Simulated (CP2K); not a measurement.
**CH4F2Si (SMILES FC(F)[SiH3]): MNDOD**

Aim: the energy difference between two shapes of CH4F2Si at MNDOD, from 2 runs. The job is set up through an ASE script.

The calculation is run with CP2K 2026.2.

3 further runs of the same task are left out: 1 that didn't finish, 2 set aside as unsound or not needed.

### Step 1. The molecule

CH4F2Si: 8 atoms, total charge 0, spin state singlet. SMILES: `FC(F)[SiH3]`. The shape is that of a GFN2-xTB optimisation.

Bond lengths: F1–C2 1.363 Å, C2–F3 1.364 Å, C2–Si4 1.938 Å, C2–H5 1.099 Å, Si4–H6 1.460 Å, Si4–H7 1.458 Å, Si4–H8 1.461 Å. Some angles: F1–C2–F3 106.0°, F1–C2–Si4 110.5°, F3–C2–Si4 110.4°, F1–C2–H5 106.7°, F3–C2–H5 106.6°, Si4–C2–H5 116.1°, C2–Si4–H6 105.5°, C2–Si4–H7 106.5°, C2–Si4–H8 105.3°, H6–Si4–H7 112.9°.

### Step 2. Energy and gradient at MNDOD

molecule.xyz

```xyz
8

F      0.909380    -0.792640     1.458060
C      0.868710     0.009450     0.356270
F      1.724870    -0.549430    -0.546010
Si    -0.927300     0.075620    -0.368320
H      1.307440     0.973390     0.651210
H     -1.750840     0.664920     0.683450
H     -1.298840    -1.299830    -0.677290
H     -0.833410     0.918510    -1.557360
```

cp2k_ase.py

```python
import numpy as np
from ase.io import read
from ase.calculators.cp2k import CP2K

atoms = read("molecule.xyz")
atoms.set_cell([13.5, 12.3, 13.0])
atoms.center()
template = """
&FORCE_EVAL
    METHOD QS
    &DFT
        CHARGE 0
        MULTIPLICITY 1
        &QS
            METHOD MNDOD
            EPS_DEFAULT 1.0E-10
            &SE
                &COULOMB
                    CUTOFF [angstrom] 50
                    RC_RANGE [angstrom] 0
                &END COULOMB
                &EXCHANGE
                    CUTOFF [angstrom] 50
                    RC_RANGE [angstrom] 0
                &END EXCHANGE
            &END SE
        &END QS
        &POISSON
            PERIODIC NONE
            POISSON_SOLVER ANALYTIC
        &END POISSON
        &SCF
            SCF_GUESS ATOMIC
            EPS_SCF 1.0E-07
            MAX_SCF 80
            &DIAGONALIZATION
                ALGORITHM STANDARD
            &END DIAGONALIZATION
            &MIXING
                METHOD DIRECT_P_MIXING
                ALPHA 0.4
            &END MIXING
        &END SCF
        &PRINT
            &MOMENTS
                PERIODIC F
                REFERENCE COM
                MAX_MOMENT 1
            &END MOMENTS
            &MO ON
                ENERGIES T
                OCCUPATION_NUMBERS T
                NDIGITS 6
                &EACH
                    QS_SCF 0
                &END EACH
                ADD_LAST NUMERIC
            &END MO
            &HIRSHFELD OFF
            &END HIRSHFELD
        &END PRINT
    &END DFT
    &SUBSYS
    &END SUBSYS
&END FORCE_EVAL
"""
calc = CP2K(command="cp2k.psmp -s", label="calc", inp=template, basis_set=None, basis_set_file=None, potential_file=None, pseudo_potential=None, xc=None, cutoff=None, max_scf=None, charge=None, uks=False,
            force_eval_method=None, print_level="LOW", poisson_solver=None, stress_tensor=False)
atoms.calc = calc
e = atoms.get_potential_energy()
f = atoms.get_forces()
print(f"energy = {e:.6f} eV")
print("forces (eV/angstrom):")
for s, v in zip(atoms.get_chemical_symbols(), f):
    print(f"{s:2s} {v[0]:10.5f} {v[1]:10.5f} {v[2]:10.5f}")
```

On the command line:

```bash
$ OMP_NUM_THREADS=1 python cp2k_ase.py
```

Standard output:

```text
energy = -1230.223401 eV
forces (eV/angstrom):
F    -0.22078   -0.46629    0.33977
C     0.27347   -0.85923    0.00146
F     0.11079   -0.36885   -0.47977
Si   -0.63571   -0.03127   -0.28023
H     0.25701    1.68327    0.31211
H     0.43819   -0.40714   -0.89842
H     0.06078    1.05444    0.14875
H    -0.28374   -0.60492    0.85633
```

calc.out:

```text
CP2K| version string:                                       CP2K version 2026.2
 CP2K| Input file name                                                  calc.inp

 GLOBAL| Basis set file name                                           BASIS_SET
 GLOBAL| Potential file name                                           POTENTIAL
 GLOBAL| Coordinate file name                                      __STD_INPUT__
 GLOBAL| Method name                                                        CP2K
 GLOBAL| Project name                                                       calc
 GLOBAL| Run type                                                   ENERGY_FORCE
 GLOBAL| FFT library                                                       FFTW3
 GLOBAL| Diagonalization library                                       ScaLAPACK
 GLOBAL| Global print level                                                  LOW
 GLOBAL| Total number of message passing processes                             1
 GLOBAL| Number of threads for this process                                    1
 GLOBAL| CPU model name                                 Intel(R) Xeon(R) 6975P-C

 GENERATE|  Preliminary Number of Bonds generated:                             0
 GENERATE|  Achieved consistency in connectivity generation.

[... 3 lines left out ...]
 *** WARNING in qs_kind_types.F:2264 :: Information provided in the input ***
[... 5 lines left out ...]
 *** WARNING in qs_kind_types.F:2264 :: Information provided in the input ***
[... 76 lines left out ...]
  *** SCF run converged in    19 steps ***
[... 9 lines left out ...]
  Heat of formation [kcal/mol]:                               -95.28282196630678
[... 13 lines left out ...]
 SE_DIPOLE| Moment [a.u.]           0.64020788      -0.69123174       0.17391631
[... 1 line left out ...]
 SE_DIPOLE| Derivative [a.u.]       0.00000000       0.00000000       0.00000000
[... 27 lines left out ...]
 -------------------------------------------------------------------------------
```

Run time: 1.3 s. Hardware: 1 thread of Intel Xeon 6975P-C (Granite Rapids), shared host; peak memory 0.18 GiB.

### Step 3. The distorted shape, same level

molecule.xyz

```xyz
8

F      0.906345    -0.812754     1.454721
C      0.859050     0.000687     0.346778
F      1.712164    -0.535466    -0.531785
Si    -0.961244     0.064643    -0.404374
H      1.342785     0.977417     0.704420
H     -1.745223     0.657301     0.692853
H     -1.307088    -1.311159    -0.667834
H     -0.816110     0.915249    -1.584852
```

job.py

```python
import numpy as np
from ase.io import read
from ase.calculators.cp2k import CP2K

atoms = read("molecule.xyz")
atoms.set_cell([13.5, 12.3, 13.0])
atoms.center()
template = """
&FORCE_EVAL
 METHOD Quickstep
 &DFT
  &QS
   METHOD MNDOD
   EPS_DEFAULT 1.0E-10
   &SE
    &COULOMB
     CUTOFF [angstrom] 50
     RC_RANGE [angstrom] 0
    &END COULOMB
    &EXCHANGE
     CUTOFF [angstrom] 50
     RC_RANGE [angstrom] 0
    &END EXCHANGE
   &END SE
  &END QS
  &POISSON
   PERIODIC NONE
   POISSON_SOLVER ANALYTIC
  &END POISSON
  &SCF
   SCF_GUESS ATOMIC
   EPS_SCF 1.0E-07
   MAX_SCF 80
   &DIAGONALIZATION
    ALGORITHM STANDARD
   &END DIAGONALIZATION
   &MIXING
    METHOD DIRECT_P_MIXING
    ALPHA 0.4
   &END MIXING
  &END SCF
  &PRINT
   &MOMENTS
    PERIODIC F
    REFERENCE COM
    MAX_MOMENT 1
   &END MOMENTS
   &MO ON
    ENERGIES T
    OCCUPATION_NUMBERS T
    NDIGITS 6
    &EACH
     QS_SCF 0
    &END EACH
    ADD_LAST NUMERIC
   &END MO
   &HIRSHFELD OFF
   &END HIRSHFELD
  &END PRINT
 &END DFT
 &SUBSYS
 &END SUBSYS
&END FORCE_EVAL
"""
calc = CP2K(command="cp2k.psmp -s", label="run", inp=template, basis_set=None, basis_set_file=None, potential_file=None, pseudo_potential=None, xc=None, cutoff=None, max_scf=None, charge=None, uks=False,
            force_eval_method=None, print_level="LOW", poisson_solver=None, stress_tensor=False)
atoms.calc = calc
print("E / eV:", round(atoms.get_potential_energy(), 6))
forces = atoms.get_forces()
print(np.array2string(forces, precision=5, suppress_small=True))
print("largest force / (eV/A): %.4f" % np.linalg.norm(forces, axis=1).max())
```

On the command line:

```bash
$ OMP_NUM_THREADS=1 python job.py
```

Standard output:

```text
E / eV: -1230.144565
[[-0.47281 -0.15257 -0.18461]
 [-0.17074  0.62086  1.92069]
 [ 1.11514 -0.97922 -1.65222]
 [ 0.27927  0.34765  0.57761]
 [-0.60253  0.42423 -0.27733]
 [ 0.39143 -0.45317 -1.19978]
 [-0.08037  0.87496 -0.04304]
 [-0.45938 -0.68274  0.85868]]
largest force / (eV/A): 2.2209
```

run.out:

```text
CP2K| version string:                                       CP2K version 2026.2
 CP2K| Input file name                                                   run.inp

 GLOBAL| Basis set file name                                           BASIS_SET
 GLOBAL| Potential file name                                           POTENTIAL
 GLOBAL| Coordinate file name                                      __STD_INPUT__
 GLOBAL| Method name                                                        CP2K
 GLOBAL| Project name                                                        run
 GLOBAL| Run type                                                   ENERGY_FORCE
 GLOBAL| FFT library                                                       FFTW3
 GLOBAL| Diagonalization library                                       ScaLAPACK
 GLOBAL| Global print level                                                  LOW
 GLOBAL| Total number of message passing processes                             1
 GLOBAL| Number of threads for this process                                    1
 GLOBAL| CPU model name                                 Intel(R) Xeon(R) 6975P-C

 GENERATE|  Preliminary Number of Bonds generated:                             0
 GENERATE|  Achieved consistency in connectivity generation.

[... 3 lines left out ...]
 *** WARNING in qs_kind_types.F:2264 :: Information provided in the input ***
[... 5 lines left out ...]
 *** WARNING in qs_kind_types.F:2264 :: Information provided in the input ***
[... 76 lines left out ...]
  *** SCF run converged in    19 steps ***
[... 9 lines left out ...]
  Heat of formation [kcal/mol]:                               -93.46481929213479
[... 13 lines left out ...]
 SE_DIPOLE| Moment [a.u.]           0.77897345      -0.67125251       0.33534783
[... 1 line left out ...]
 SE_DIPOLE| Derivative [a.u.]       0.00000000       0.00000000       0.00000000
[... 27 lines left out ...]
 -------------------------------------------------------------------------------
```

It took 1.3 s on 1 thread of Intel Xeon 6975P-C (Granite Rapids), shared host; peak memory 0.19 GiB.

### Step 4. Outcome

At MNDOD:

```
                              quantity           value
             first shape: total energy    -45.20988 Eh
            first shape: dipole moment          2.44 D
              first shape: HOMO energy       -12.16 eV
        first shape: heat of formation  -95.3 kcal/mol
         distorted shape: total energy    -45.20698 Eh
        distorted shape: dipole moment          2.75 D
          distorted shape: HOMO energy       -11.93 eV
    distorted shape: heat of formation  -93.5 kcal/mol
energy change with the atoms displaced        0.079 eV
```

With the atoms displaced the energy rises by 0.08 eV (7.6 kJ/mol). The first shape isn't relaxed at this level, so the change isn't measured from a minimum.
